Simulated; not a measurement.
# AlInSbN: lattice vibrations and screening, part 2 of 4

This session takes AlInSbN and sets out to relax the cell, relax to small forces and stress and compute the phonons at Γ and, if it has a gap, its response to an electric field.

DFT PBEsol, scalar-relativistic, plane waves, PAW. Earlier steps stand in the parts before. The cell was made up by rule, so the compound may not exist in this form.

## Step 4: The relaxation

Input file input.yaml:

```yaml
crystal:
  lattice:
    - [3.14309032, 0.0, 0.0]
    - [0.0, 4.3564692609, 0.0]
    - [0.0, 0.0, 6.0525584386]
  atoms:
    - { symbol: Al, position: [0.0, 0.0, -0.0813938625] }
    - { symbol: In, position: [0.5, 0.5, 0.6312396817] }
    - { symbol: Sb, position: [0.0, 0.5, 0.1909698588] }
    - { symbol: "N", position: [0.5, 0.0, 0.759184322] }
basis:
  ecutwfc: 420
kpoints:
  mp_grid: { grid: [14, 10, 8] }
hamiltonian:
  xc: pbesol
scf:
  occupations: { method: gaussian, width: 0.1 }
output:
  forces: true
  stress: true
  eigenvalues: true
relax:
  adjacent_minimum: "off"
  f_tol: 0.005
  max_steps: 80
  cell: { stress_tol: 0.05 }
```

Launch:

```bash
$ dft run input.yaml --threads 2 --pin off --max-ram 6144MiB --backend cpu --events-out ev --progress --plain --runs-dir out
```

The program printed:

```text
Warning: RAYON_NUM_THREADS=2 ignored (pool sized by the plan → 2); use --threads N
Engine: dft, x86_64-unknown-linux-gnu
Pseudopotentials: kind: paw
Pseudopotential: Al, paw, valence charge 3, recommended cutoff 420 eV (normal), Al.paw
Pseudopotential: In, paw, valence charge 13, recommended cutoff 420 eV (normal), In.paw
Pseudopotential: Sb, paw, valence charge 15, recommended cutoff 420 eV (normal), Sb.paw
Pseudopotential: N, paw, valence charge 5, recommended cutoff 420 eV (normal), N.paw
Functional definition: PBEsol
  exchange = pbesol_x
  correlation = pbesol_c
Crystal: 4 atoms, lattice volume = 82.876 Å³
Basis set: ecut = 420 eV, 1641 PW (Γ), exchange–correlation on 48×60×90 points (8 copies of the dense FFT grid, shifted against one another)
Bands: 22, of which v1, the nominal top of the filled ones, is band 18 counted from 1 (17 counted from 0)
Symmetry: 4 space group operations
Space group: Pmm2 (ITA 25), of the structure as read, at distance tolerance 4.4e-5 Å
k-points: 240 of 1120 (time reversal used)
Non-local potential: Al, projectors of the file, l = 0: 2, l = 1: 2, l = 2: 1
Non-local potential: In, projectors of the file, l = 0: 2, l = 1: 2, l = 2: 2, l = 3: 2
Non-local potential: Sb, projectors of the file, l = 0: 2, l = 1: 2, l = 2: 2, l = 3: 2
Non-local potential: N, projectors of the file, l = 0: 2, l = 1: 2, l = 2: 1
PAW form: soft (Blöchl's): semilocal exchange-correlation on the pseudo side does not see the compensation charge
PAW frozen core: Al, regenerated for the run's functional, and the local potential with it (the file was generated under x = pbe(κ = 0.804, μ = 0.2195149727645171), c = pbe(β = 0.06672455060314922))
PAW frozen core: In, regenerated for the run's functional, and the local potential with it (the file was generated under x = pbe(κ = 0.804, μ = 0.2195149727645171), c = pbe(β = 0.06672455060314922))
PAW frozen core: Sb, regenerated for the run's functional, and the local potential with it (the file was generated under x = pbe(κ = 0.804, μ = 0.2195149727645171), c = pbe(β = 0.06672455060314922))
PAW frozen core: N, regenerated for the run's functional, and the local potential with it (the file was generated under x = pbe(κ = 0.804, μ = 0.2195149727645171), c = pbe(β = 0.06672455060314922))
PAW one-centre angular grid: Al, 110 points (default); XC on 64 Gauss nodes
PAW one-centre angular grid: In, 590 points (default); XC on 64 Gauss nodes
PAW one-centre angular grid: Sb, 590 points (default); XC on 64 Gauss nodes
PAW one-centre angular grid: N, 110 points (default); XC on 64 Gauss nodes
Initial density: superposition of atomic densities (neutral atoms: chi_scale 0, normalization atom), corrected by the library's trained network
Initial wavefunctions: pseudopotential atomic-orbital guess
Functional: x = pbesol(κ = 0.804, μ = 0.12345679012345678), c = pbesol(β = 0.046)
SCF iter   1: F=—  HF=-12837.097886 eV  |F-HF|=—  |Δ(HF+E_count)|=         —  Δρ=6.82e-3  dr2=4.69e-2  ethr=1.77e-3  ⟨swp⟩=6.2  Hψ=27454  notcnv=0
preconditioner: auto → LDOS  [metal: Δε(μ)=0.018 eV  Ē_g=11.994 eV  σ=0.100 eV  W_gap=0.10  n_scr=16 (ndim 8)  ℏωp=20.8 eV  f_vac=0.041  D(μ)=1.40/eV (n_scr^D=4)  β→1.0]
SCF iter   2: F=—  HF=-12837.088113 eV  |F-HF|=—  |Δ(HF+E_count)|=   9.77e-3  Δρ=3.39e-3  dr2=9.32e-3  ethr=1.30e-4  ⟨swp⟩=2.0  Hψ=11223  notcnv=0  defer=32
SCF iter   3: F=—  HF=-12837.085553 eV  |F-HF|=—  |Δ(HF+E_count)|=   2.56e-3  Δρ=9.69e-4  dr2=1.24e-3  ethr=2.59e-5  ⟨swp⟩=2.0  Hψ=8382  notcnv=0  defer=32
SCF iter   4: F=—  HF=-12837.085202 eV  |F-HF|=—  |Δ(HF+E_count)|=   3.51e-4  Δρ=3.13e-4  dr2=1.00e-4  ethr=3.45e-6  ⟨swp⟩=2.2  Hψ=8937  notcnv=0  defer=32
SCF iter   5: F=—  HF=-12837.085181 eV  |F-HF|=—  |Δ(HF+E_count)|=   2.09e-5  Δρ=7.21e-5  dr2=6.14e-6  ethr=2.79e-7  ⟨swp⟩=2.4  Hψ=8708  notcnv=0  defer=32
SCF iter   6: F=—  HF=-12837.085205 eV  |F-HF|=—  |Δ(HF+E_count)|=   2.38e-5  Δρ=2.19e-5  dr2=3.39e-7  ethr=1.71e-8  ⟨swp⟩=2.1  Hψ=8445  notcnv=0  defer=32
SCF iter   7: F=-12837.085205 eV  HF=-12837.085205 eV  |F-HF|=4.21e-9  |Δ(HF+E_count)|=   4.65e-8  Δρ=5.81e-6  dr2=1.67e-8  ethr=2.78e-10  ⟨swp⟩=6.7  Hψ=23824  notcnv=0
SCF 1 converged in 7 iterations: F = -12837.085205 eV  dr2 = 1.67e-8
relax step   1: F+E_penalty+E_count = -12837.08520523 eV  Δ(F+E_penalty+E_count) = +0.000e0 eV  max|allowed force component| = 1.814e-1 eV/Å  Δτ_max = 0.0000 Å  P = +0.021 GPa  Ω = 82.876 Å³  (7 SCF iters, dr2 threshold 1.00e-7 eV, accepted)
Crystal: 4 atoms, lattice volume = 81.932 Å³
Basis set: ecut = 420 eV, 1619 PW (Γ), exchange–correlation on 48×60×90 points (8 copies of the dense FFT grid, shifted against one another)
Initial density: handed on by an earlier stage of this run
Initial wavefunctions: those handed on with the density
iter 1 solved again at ethr=7.25e-5 eV; its pass at ethr=3.10e-3 eV (dr2=2.61e-2 eV) is discarded
SCF iter   1: F=—  HF=-12837.113397 eV  |F-HF|=—  |Δ(HF+E_count)|=         —  Δρ=3.17e-3  dr2=2.61e-2  ethr=7.25e-5  ⟨swp⟩=1.0  Hψ=32565  notcnv=0
preconditioner: auto → LDOS  [metal: Δε(μ)=0.014 eV  Ē_g=12.058 eV  σ=0.100 eV  W_gap=0.08  n_scr=16 (ndim 8)  ℏωp=20.9 eV  f_vac=0.032  D(μ)=1.60/eV (n_scr^D=8)  β→1.0]
SCF iter   2: F=—  HF=-12837.109630 eV  |F-HF|=—  |Δ(HF+E_count)|=   3.77e-3  Δρ=1.73e-3  dr2=3.22e-3  ethr=7.25e-5  ⟨swp⟩=2.0  Hψ=8626  notcnv=0
SCF iter   3: F=—  HF=-12837.108875 eV  |F-HF|=—  |Δ(HF+E_count)|=   7.56e-4  Δρ=7.39e-4  dr2=8.53e-4  ethr=8.95e-6  ⟨swp⟩=2.0  Hψ=8390  notcnv=0
SCF iter   4: F=—  HF=-12837.108642 eV  |F-HF|=—  |Δ(HF+E_count)|=   2.33e-4  Δρ=2.07e-4  dr2=6.28e-5  ethr=2.37e-6  ⟨swp⟩=2.1  Hψ=7876  notcnv=0
SCF iter   5: F=—  HF=-12837.108651 eV  |F-HF|=—  |Δ(HF+E_count)|=   9.47e-6  Δρ=4.40e-5  dr2=2.81e-6  ethr=1.74e-7  ⟨swp⟩=2.1  Hψ=7860  notcnv=0
SCF iter   6: F=-12837.108650 eV  HF=-12837.108650 eV  |F-HF|=4.59e-8  |Δ(HF+E_count)|=   5.53e-7  Δρ=1.20e-5  dr2=1.26e-7  ethr=1.11e-9  ⟨swp⟩=7.1  Hψ=26965  notcnv=0
SCF 2 converged in 6 iterations: F = -12837.108650 eV  dr2 = 1.26e-7
relax step   2: F+E_penalty+E_count = -12837.10865040 eV  Δ(F+E_penalty+E_count) = -2.345e-2 eV  max|allowed force component| = 1.507e-1 eV/Å  Δτ_max = 0.0290 Å  P = +0.397 GPa  Ω = 81.932 Å³  energy of the carried Pulay correction = +9.069e-4 eV  (6 SCF iters, dr2 threshold 4.00e-7 eV, accepted)
Crystal: 4 atoms, lattice volume = 82.309 Å³
Basis set: ecut = 420 eV, 1603 PW (Γ), exchange–correlation on 48×60×90 points (8 copies of the dense FFT grid, shifted against one another)
iter 1 solved again at ethr=1.99e-4 eV; its pass at ethr=3.10e-3 eV (dr2=7.16e-2 eV) is discarded
SCF iter   1: F=—  HF=-12837.122377 eV  |F-HF|=—  |Δ(HF+E_count)|=         —  Δρ=6.67e-3  dr2=7.25e-2  ethr=1.99e-4  ⟨swp⟩=1.0  Hψ=30699  notcnv=0
preconditioner: auto → LDOS  [metal: Δε(μ)=0.011 eV  Ē_g=12.048 eV  σ=0.100 eV  W_gap=0.06  n_scr=16 (ndim 8)  ℏωp=20.9 eV  f_vac=0.024  D(μ)=1.37/eV (n_scr^D=4)  β→1.0]
SCF iter   2: F=—  HF=-12837.114321 eV  |F-HF|=—  |Δ(HF+E_count)|=   8.06e-3  Δρ=4.69e-3  dr2=2.99e-2  ethr=1.99e-4  ⟨swp⟩=2.0  Hψ=9365  notcnv=0
SCF iter   3: F=—  HF=-12837.106541 eV  |F-HF|=—  |Δ(HF+E_count)|=   7.78e-3  Δρ=1.09e-3  dr2=2.06e-3  ethr=8.30e-5  ⟨swp⟩=2.0  Hψ=10280  notcnv=0  defer=18
SCF iter   4: F=—  HF=-12837.106038 eV  |F-HF|=—  |Δ(HF+E_count)|=   5.03e-4  Δρ=2.85e-4  dr2=8.73e-5  ethr=5.71e-6  ⟨swp⟩=2.0  Hψ=9505  notcnv=0  defer=18
SCF iter   5: F=—  HF=-12837.106050 eV  |F-HF|=—  |Δ(HF+E_count)|=   1.21e-5  Δρ=7.54e-5  dr2=3.47e-6  ethr=2.42e-7  ⟨swp⟩=3.0  Hψ=9805  notcnv=0  defer=18
SCF iter   6: F=-12837.106051 eV  HF=-12837.106051 eV  |F-HF|=5.71e-8  |Δ(HF+E_count)|=   1.14e-6  Δρ=1.87e-5  dr2=1.92e-7  ethr=1.11e-9  ⟨swp⟩=7.4  Hψ=26792  notcnv=0
SCF 3 converged in 6 iterations: F = -12837.106051 eV  dr2 = 1.92e-7
relax step   3: F+E_penalty+E_count = -12837.10605131 eV  Δ(F+E_penalty+E_count) = +2.599e-3 eV  max|allowed force component| = 2.327e-1 eV/Å  Δτ_max = 0.0531 Å  P = -0.873 GPa  Ω = 82.309 Å³  energy of the carried Pulay correction = +5.440e-4 eV  (6 SCF iters, dr2 threshold 4.00e-7 eV, rejected (line search))
[... from here on, the SCF cycles and remarks between the steps are left out ...]
relax step   4: F+E_penalty+E_count = -12837.11764490 eV  Δ(F+E_penalty+E_count) = -8.994e-3 eV  max|allowed force component| = 1.884e-1 eV/Å  Δτ_max = 0.0164 Å  P = -0.250 GPa  Ω = 82.187 Å³  energy of the carried Pulay correction = +6.609e-4 eV  (10 SCF iters, accepted)
relax step   5: F+E_penalty+E_count = -12837.11156618 eV  Δ(F+E_penalty+E_count) = +6.079e-3 eV  max|allowed force component| = 2.568e-1 eV/Å  Δτ_max = 0.0538 Å  P = +0.511 GPa  Ω = 80.974 Å³  energy of the carried Pulay correction = +1.838e-3 eV  (6 SCF iters, dr2 threshold 4.00e-7 eV, rejected (line search))
relax step   6: F+E_penalty+E_count = -12837.12122540 eV  Δ(F+E_penalty+E_count) = -3.581e-3 eV  max|allowed force component| = 5.372e-2 eV/Å  Δτ_max = 0.0272 Å  P = -0.086 GPa  Ω = 81.915 Å³  energy of the carried Pulay correction = +9.231e-4 eV  (9 SCF iters, accepted)
relax step   7: F+E_penalty+E_count = -12837.12199812 eV  Δ(F+E_penalty+E_count) = -7.727e-4 eV  max|allowed force component| = 2.302e-2 eV/Å  Δτ_max = 0.0088 Å  P = +0.044 GPa  Ω = 81.686 Å³  energy of the carried Pulay correction = +1.145e-3 eV  (5 SCF iters, dr2 threshold 1.84e-7 eV, accepted)
relax step   8: F+E_penalty+E_count = -12837.12200631 eV  Δ(F+E_penalty+E_count) = -8.193e-6 eV  max|allowed force component| = 1.602e-3 eV/Å  Δτ_max = 0.0020 Å  P = +0.010 GPa  Ω = 81.720 Å³  energy of the carried Pulay correction = +1.112e-3 eV  (5 SCF iters, dr2 threshold 3.31e-8 eV, accepted)
relax step   9: F+E_penalty+E_count = -12837.12191405 eV  Δ(F+E_penalty+E_count) = +9.226e-5 eV  max|allowed force component| = 1.515e-3 eV/Å  Δτ_max = 0.0000 Å  P = +0.011 GPa  Ω = 81.720 Å³  stress off target by 7.84e-2 GPa  SCF on the basis re-selected at this cell (its energy is not comparable with the rows above)  (5 SCF iters)
relax step  10: F+E_penalty+E_count = -12837.12193254 eV  Δ(F+E_penalty+E_count) = -1.849e-5 eV  max|allowed force component| = 2.282e-3 eV/Å  Δτ_max = 0.0009 Å  P = +0.005 GPa  Ω = 81.714 Å³  energy of the carried Pulay correction = +2.784e-6 eV  (5 SCF iters, dr2 threshold 1.54e-8 eV, accepted)
iter 1 solved again at ethr=2.95e-7 eV; its pass at ethr=3.10e-3 eV (dr2=1.06e-4 eV) is discarded
SCF iter   1: F=—  HF=-12837.121916 eV  |F-HF|=—  |Δ(HF+E_count)|=         —  Δρ=3.61e-6  dr2=6.76e-9  ethr=2.95e-7  ⟨swp⟩=3.0  Hψ=40065  notcnv=0
eigensolver tolerance schedule: the retry pair's looser diagonalisation over-reported the residual by 15685.00 of it (diagonalisation noise at an unbounded share of the residual, at the tolerance the schedule requests for it); recorded, not acted on — ethr = c·dr2/N_el stays at c = 1.0e-1
SCF iter   2: F=—  HF=-12837.121929 eV  |F-HF|=—  |Δ(HF+E_count)|=   1.34e-5  Δρ=2.66e-6  dr2=6.32e-9  ethr=1.88e-11  ⟨swp⟩=3.7  Hψ=14037  notcnv=0
SCF iter   3: F=—  HF=-12837.121929 eV  |F-HF|=—  |Δ(HF+E_count)|=   1.82e-9  Δρ=1.12e-6  dr2=8.09e-10  ethr=1.75e-11  ⟨swp⟩=2.8  Hψ=8394  notcnv=0
SCF iter   4: F=—  HF=-12837.121929 eV  |F-HF|=—  |Δ(HF+E_count)|=  9.82e-11  Δρ=4.12e-7  dr2=1.77e-10  ethr=2.25e-12  ⟨swp⟩=2.7  Hψ=7745  notcnv=0
SCF iter   5: F=-12837.121929 eV  HF=-12837.121929 eV  |F-HF|=2.73e-11  |Δ(HF+E_count)|=  3.46e-11  Δρ=1.52e-7  dr2=2.66e-11  ethr=1.00e-12  ⟨swp⟩=3.3  Hψ=23299  notcnv=0
SCF 11 converged in 5 iterations: F = -12837.121929 eV  dr2 = 2.66e-11
relax step  11: F+E_penalty+E_count = -12837.12192902 eV  Δ(F+E_penalty+E_count) = +3.523e-6 eV  max|allowed force component| = 2.268e-3 eV/Å  Δτ_max = 0.0000 Å  P = +0.005 GPa  Ω = 81.714 Å³  stress off target by 1.46e-2 GPa  SCF on the basis re-selected at this cell (its energy is not comparable with the rows above)  (5 SCF iters)
basis re-selected at this cell: Δ(F+E_penalty+E_count) = +3.523e-6 eV, ΔP = +0.000 GPa vs the last step (what re-selecting the basis moved, of the pressure what is left beyond the Pulay correction that the steps carried, after the strain that the cell walked since its last selection, with what the two solves' SCF thresholds leave and, on support functions, any second-order correction that the steps lacked; it is no measure of the basis error at this ecutwfc). This SCF's stress stands 1.46e-2 GPa from its target on what of the cell is left free (relax.cell.stress_tol is 5.00e-2 GPa) and its largest allowed force component is 2.27e-3 eV/Å (relax.f_tol is 5.00e-3 eV/Å): within both
SCF converged after 5 iterations
Free energy (F): -12837.121929 eV
Harris-Foulkes:  -12837.121929 eV  (|F-HF|=2.73e-11)
Internal energy: -12837.114411 eV  (E = F + TS)
E sigma→0 (E₀):  -12837.118170 eV
Entropy (-TS):   -0.007518 eV (-1.880 meV/atom)
Fermi energy:    8.986193 eV
--- Per-component energies (eV) ---
  E_band       = -205.565978
  E_kinetic    = 604.539678
  E_local      = -3190.098775  (includes V_loc(G=0)·N_el)
  E_nonlocal   = 789.853547
  E_hartree    = 1356.697729
  E_xc         = -449.903126
  E_vxc        = -301.747913  (∫ρ·V_xc dr)
  E_paw        = -9161.965443  (= ΣΔE_a)
  E_vpaw       = -821.508020  (= ΣTr[D̂ρ^β])
  E_aug_tail   = 0.000111  (compensation charges beyond the density's cutoff)
  E_ewald      = -2786.853129
  E_core_change = 0.614997  (= ΣΔE_core)
  E_smearing   = -0.007518  (= −TS)
  E_closure    = 0.000000  (closes the sum)
  Σ components = -12837.121929   (vs F -12837.121929, Δ=0.00e0)
--- Forces (eV/Å), atoms counted from 1 ---
  atom   1  Al     0.00000000    -0.00000000    -0.00226762
  atom   2  In     0.00000000    -0.00000000     0.00172410
  atom   3  Sb    -0.00000000    -0.00000000    -0.00021694
  atom   4  N      0.00000000    -0.00000000     0.00076166
  max |Σ_I F_I| component: 1.20e-6 eV/Å
--- Stress (GPa, compression-positive) ---
       -0.009237       0.000000      -0.000000
        0.000000       0.014597      -0.000000
       -0.000000      -0.000000       0.011004
  P = ⅓ Tr σ = 0.0055 GPa (0.055 kbar)
--- Band table (eV; the first three rows and the last of 240) ---
  k-point 0: bands = ["-19.8502", "-19.7894", "-19.7095", "-19.6901", "-19.6815", "-6.8913", "-5.9999", "-5.8228", "-5.7822", "-5.6648", "-5.3415", "-1.6335", "2.4624", "4.2409", "5.5246", "5.7076", "7.3685", "7.8244", "10.2988", "12.1756", "12.8962", "14.1085"]
  k-point 1: bands = ["-19.8502", "-19.7894", "-19.7095", "-19.6901", "-19.6814", "-6.8913", "-5.9998", "-5.8231", "-5.7824", "-5.6648", "-5.3270", "-1.6900", "2.5176", "4.2659", "5.5267", "5.6069", "7.5779", "7.7380", "10.3920", "12.1834", "13.0359", "13.9560"]
  k-point 2: bands = ["-19.8501", "-19.7894", "-19.7095", "-19.6901", "-19.6814", "-6.8913", "-5.9995", "-5.8238", "-5.7831", "-5.6648", "-5.2911", "-1.8225", "2.6482", "4.3292", "5.4015", "5.5313", "7.5367", "8.1105", "10.6290", "12.2021", "13.2580", "13.3693"]
  k-point 239: bands = ["-19.8238", "-19.7617", "-19.7234", "-19.7078", "-19.6534", "-6.3373", "-5.9889", "-5.8653", "-5.7725", "-5.6600", "-4.7230", "0.9247", "2.5588", "3.2559", "4.5919", "5.1786", "5.3923", "6.0112", "10.5963", "11.7291", "11.8490", "13.4203"]
--- Relaxed structure (9 steps of the walk, 7 accepted, 2 SCFs on fresh bases) ---
  F+E_penalty+E_count = -12837.12192902 eV   max|allowed force component| = 2.268e-3 eV/Å   (the final SCF, on the basis selected at the relaxed cell)
  cell:  # Å, volume = 81.7143 Å³
    - [3.2428252866814287, 3.068500780707768e-18, -7.840893183766926e-19]
    - [4.253084692838557e-18, 4.279852498348629, -9.977601068719512e-33]
    - [-1.5098982012572151e-18, -1.3862146139184907e-32, 5.887701595744047]
  atoms:
    - { symbol: Al, position: [-2.659352772334323e-19, 1.4771742165660396e-34, -0.07890607324661146] }
    - { symbol: In, position: [0.5, 0.5, 0.6203522877394155] }
    - { symbol: Sb, position: [-6.013198734067889e-19, 0.5, 0.1965951264759287] }
    - { symbol: N, position: [0.5, 1.0841283594580016e-34, 0.7619586590312672] }
```

Run time: 2.7 min. Hardware: 2 threads of Intel Xeon Platinum 8488C (Sapphire Rapids), shared host; peak memory 0.74 GiB.

Step by step:

| step | energy from step 1 (eV/cell) | largest force component (eV/Å) | pressure (GPa) | volume (Å³) |
| --- | --- | --- | --- | --- |
| 1 | 0.0000 | 0.1814 | 0.02 | 82.88 |
| 2 | -0.0234 | 0.1507 | 0.40 | 81.93 |
| 3 | -0.0208 | 0.2327 | -0.87 | 82.31 |
| 4 | -0.0324 | 0.1884 | -0.25 | 82.19 |
| 5 | -0.0264 | 0.2568 | 0.51 | 80.97 |
| 6 | -0.0360 | 0.0537 | -0.09 | 81.92 |
| 7 | -0.0368 | 0.0230 | 0.04 | 81.69 |
| 8 | -0.0368 | 0.0016 | 0.01 | 81.72 |
| 9 | -0.0367 | 0.0015 | 0.01 | 81.72 |
| 10 | -0.0367 | 0.0023 | 0.01 | 81.71 |
| 11 | -0.0367 | 0.0023 | 0.01 | 81.71 |

Step 1 is the start. Steps 9, 11 each repeat the geometry before them on a plane-wave basis chosen anew, so the energy can jump there without any move. Steps 3, 5 were tried and not accepted.

|  | before | after | change |
| --- | --- | --- | --- |
| a (Å) | 3.143 | 3.243 | +3.2 % |
| b (Å) | 4.356 | 4.280 | -1.8 % |
| c (Å) | 6.053 | 5.888 | -2.7 % |
| volume (Å³/atom) | 20.72 | 20.43 | -1.4 % |
| shortest distance (Å) | 1.844 | 1.873 | +1.5 % |
| space group (0.01 Å) | Pmm2 | Pmm2 | same |

Forces and stress were held to the start's 4 operations: a distortion of lower symmetry was not tested.

It is a trial structure (swap of Sb by N on half of its sites in AlInSb2), so another structure or a mixture of phases may lie lower.

(Part 2 of 4 ends here.)
